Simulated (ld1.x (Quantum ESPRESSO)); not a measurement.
# Zinc: generating and testing a TM potential

Aim: build the potential from the settings below, then test how well it stands in for the atom: other configurations, scattering, ghost states and the plane-wave cutoff that it needs.

Program: ld1.x (Quantum ESPRESSO) 7.5. Reference atom: LDA (PW92), scalar-relativistic, spherical and spin-unpolarised. All values are calculated.

### 1 Settings

The settings as typed:

| Item | Value |
| --- | --- |
| element | zinc (Zn, Z = 30) |
| type | norm-conserving Troullier–Martins (Kleinman–Bylander form) |
| frozen core | [Ne] 3s2 |
| valence charge | 18 |
| reference configuration | 3p6 3d10 4s2 4p0 |
| partial waves | 4s (bound): rc 1.85 bohr; 3p (bound): rc 1.05 bohr; 3d (bound): rc 1.00 bohr |
| local potential | all-electron potential smoothed inside 1.80 bohr (lloc = -2) |
| core correction | a·sin(br)/r model core inside 0.80 bohr |

The outer shells as boxes (Hund's rule for the drawing; the calculation is spin-unpolarised):

```
[Ne] core
3s [↑↓]
3p [↑↓][↑↓][↑↓]
3d [↑↓][↑↓][↑↓][↑↓][↑↓]
4s [↑↓]
4p [  ][  ][  ]
```

An earlier all-electron run gives the scale for the radii.

All-electron outer shells of the reference configuration (LDA (PW92), scalar-relativistic, ld1.x):

```json
{"shell": "2p", "level (eV)": "-1003.45", "outermost node (bohr)": "–", "outermost maximum (bohr)": "0.15"}
{"shell": "3s", "level (eV)": "-128.63", "outermost node (bohr)": "0.28", "outermost maximum (bohr)": "0.59"}
{"shell": "3p", "level (eV)": "-83.26", "outermost node (bohr)": "0.25", "outermost maximum (bohr)": "0.59"}
{"shell": "3d", "level (eV)": "-10.42", "outermost node (bohr)": "–", "outermost maximum (bohr)": "0.56"}
{"shell": "4s", "level (eV)": "-6.22", "outermost node (bohr)": "0.85", "outermost maximum (bohr)": "2.09"}
{"shell": "4p", "level (eV)": "-1.23", "outermost node (bohr)": "0.92", "outermost maximum (bohr)": "3.04"}
```

### 2 The generation run

File Zn.in:

```
 &input
   title='Zn', zed=30., rel=1, dft='PW', iswitch=3,
   config='[Ar] 3d10 4s2 4p0',
   nld=3, rlderiv=2.00, eminld=-8.0, emaxld=5.0, deld=0.04
 /
 &inputp
   pseudotype=2, tm=.true., lloc=-2, rcloc=1.80,
   nlcc=.true., rcore=0.80,
   file_pseudopw='Zn.UPF', file_wfcaegen='ae.wfc', file_wfcncgen='nc.wfc', file_beta='beta', file_chi='chi'
 /
3
4S  1  0   2.00   0.00  1.85  1.85  0.0
3P  2  1   6.00   0.00  1.05  1.05  0.0
3D  3  2  10.00   0.00  1.00  1.00  0.0
 &test
   configts(1)='3p6 3d10 4s2 4p0'
 /
```

Run with:

```bash
$ ld1.x < Zn.in > Zn.out
```

The output, Zn.out (without the banner and most projector matrices):

```text
     Program LD1 v.7.5
     --------------------------- All-electron run ----------------------------

     Zn
     scalar relativistic calculation

     atomic number is 30.00
     dft =PW   lsd =0 sic =0 latt =0  beta=0.20 tr2=1.0E-14
     Exchange-correlation= PW
                           (   1   4   0   0   0   0   0)
     mesh =1201 r(mesh) =  99.36527 a.u. xmin = -7.00 dx = 0.01250
     1 Ry =  13.60569312 eV, c = 137.03599908

     n l     nl                  e(Ry)          e(Ha)          e(eV)
     1 0     1S 1( 2.00)      -698.7668      -349.3834     -9507.2061
     2 0     2S 1( 2.00)       -84.9771       -42.4885     -1156.1722
     2 1     2P 1( 6.00)       -73.7524       -36.8762     -1003.4524
     3 0     3S 1( 2.00)        -9.4539        -4.7270      -128.6270
     3 1     3P 1( 6.00)        -6.1197        -3.0599       -83.2634
     3 2     3D 1(10.00)        -0.7662        -0.3831       -10.4246
     4 0     4S 1( 2.00)        -0.4571        -0.2286        -6.2195
     4 1     4P 1( 0.00)        -0.0904        -0.0452        -1.2296

     final scf error:  5.8E-15 reached in  34 iterations

     Etot =   -3586.640087 Ry,   -1793.320044 Ha,  -48798.724372 eV

     Ekin =    3642.273398 Ry,    1821.136699 Ha,   49555.654122 eV
     Encl =   -8648.411760 Ry,   -4324.205880 Ha, -117667.636403 eV
     Eh   =    1557.030336 Ry,     778.515168 Ha,   21184.476938 eV
     Exc  =    -137.532062 Ry,     -68.766031 Ha,   -1871.219029 eV

     normalization and overlap integrals

     s(1S/1S) =  1.000000  <r> =   0.0504  <r2> =    0.0034  r(max) =   0.0329
     s(2S/2S) =  1.000000  <r> =   0.2266  <r2> =    0.0606  r(max) =   0.1894
     s(2P/2P) =  1.000000  <r> =   0.1985  <r2> =    0.0483  r(max) =   0.1513
     s(3S/3S) =  1.000000  <r> =   0.6823  <r2> =    0.5385  r(max) =   0.5908
     s(3P/3P) =  1.000000  <r> =   0.7141  <r2> =    0.6034  r(max) =   0.5908
     s(3D/3D) =  1.000000  <r> =   0.9119  <r2> =    1.1331  r(max) =   0.5620
     s(4S/4S) =  1.000000  <r> =   2.6304  <r2> =    8.1232  r(max) =   2.0882
     s(4P/4P) =  1.000000  <r> =   4.1512  <r2> =   21.1518  r(max) =   3.0383

     ------------------------ End of All-electron run ------------------------

     --------------------- Generating NC pseudopotential ---------------------

      Generating local potential from pseudized AE potential:
      Matching radius rcloc =   1.8000
      Enforcing V''(0)=0 (lloc=-2)

      Local pseudo, rcloc= 1.820 Estimated cut-off energy=     9.67 Ry

      Computing core charge for nlcc:

       r > 0.81 : true rho core
       r < 0.81 : rho core = a sin(br)/r    a=   5.15  b=   3.13

      Integrated core pseudo-charge :   1.94

      Wfc   4S  rcut= 1.866  Using Troullier-Martins method

      Wfc   3P  rcut= 1.050  Using Troullier-Martins method

      Wfc   3D  rcut= 0.999  Using Troullier-Martins method

     ------------------- End of pseudopotential generation -------------------

     [... the all-electron block is printed once more ...]


     Computing logarithmic derivative in   1.99885
     Computing logarithmic derivative in   1.99885
     Computing the partial wave expansion
     R is outside the sphere for l=    0 j= 0.00
     R is outside the sphere for l=    1 j= 0.00
     R is outside the sphere for l=    2 j= 0.00

     ---------------------- Testing the pseudopotential ----------------------

     Zn
     scalar relativistic calculation

     atomic number is 30.00   valence charge is 18.00
     dft =PW   lsd =0 sic =0 latt =0  beta=0.20 tr2=1.0E-14
     mesh =1201 r(mesh) =  99.36527 xmin = -7.00 dx = 0.01250

     n l     nl             e AE (Ry)        e PS (Ry)    De AE-PS (Ry)
     2 1     3P   1( 6.00)       -6.11975       -6.11977        0.00003
     3 2     3D   1(10.00)       -0.76619       -0.76620        0.00001
     1 0     4S   1( 2.00)       -0.45713       -0.45713        0.00000
     3 1     4P   1( 0.00)       -0.09037       -0.06850       -0.02187  !

     eps = 3.6E-15  iter =  8

     Etot =   -3586.640087 Ry,   -1793.320044 Ha,  -48798.724372 eV
     Etotps =  -351.157369 Ry,    -175.578684 Ha,   -4777.739394 eV

     Ekin =     258.055167 Ry,     129.027583 Ha,    3511.019410 eV
     Encl =    -637.104660 Ry,    -318.552330 Ha,   -8668.250492 eV
     Ehrt =     312.506351 Ry,     156.253175 Ha,    4251.865506 eV
     Ecxc =     -40.372280 Ry,     -20.186140 Ha,    -549.292853 eV
     (Ecc =      -2.436805 Ry,      -1.218403 Ha,     -33.154424 eV)
     Epseu=    -244.241946 Ry,    -122.120973 Ha,   -3323.080966 eV

     ---------------------- End of pseudopotential test ----------------------
```

It took 1.8 s on 1 thread of Neoverse-V1, shared host. (Generation and the later configuration tests together.)

All-electron and pseudo partial waves u(r) = r·R(r), from the program's wave files:

| r (bohr) | 4s AE | 4s PS |
| --- | --- | --- |
| 0.093 | 0.0898 | 0.0133 |
| 0.185 | 0.1526 | 0.0270 |
| 0.278 | -0.0170 | 0.0422 |
| 0.370 | -0.1861 | 0.0591 |
| 0.463 | -0.2722 | 0.0789 |
| 0.555 | -0.2733 | 0.1019 |
| 0.648 | -0.2147 | 0.1294 |
| 0.740 | -0.1237 | 0.1615 |
| 0.833 | -0.0173 | 0.1995 |
| 0.925 | 0.0898 | 0.2425 |
| 1.018 | 0.1926 | 0.2911 |
| 1.110 | 0.2849 | 0.3430 |
| 1.203 | 0.3671 | 0.3973 |
| 1.295 | 0.4368 | 0.4505 |
| 1.388 | 0.4959 | 0.5008 |
| 1.480 | 0.5438 | 0.5451 |
| 1.573 | 0.5824 | 0.5826 |
| 1.665 | 0.6120 | 0.6120 |
| 1.758 | 0.6341 | 0.6341 |
| 1.850 | 0.6492 | 0.6492 |
| 1.943 | 0.6586 | 0.6586 |
| 2.035 | 0.6628 | 0.6628 |
| 2.128 | 0.6626 | 0.6626 |
| 2.220 | 0.6588 | 0.6588 |
| 2.313 | 0.6517 | 0.6517 |
| 2.405 | 0.6421 | 0.6421 |

(Continued in part 2 of 2.)
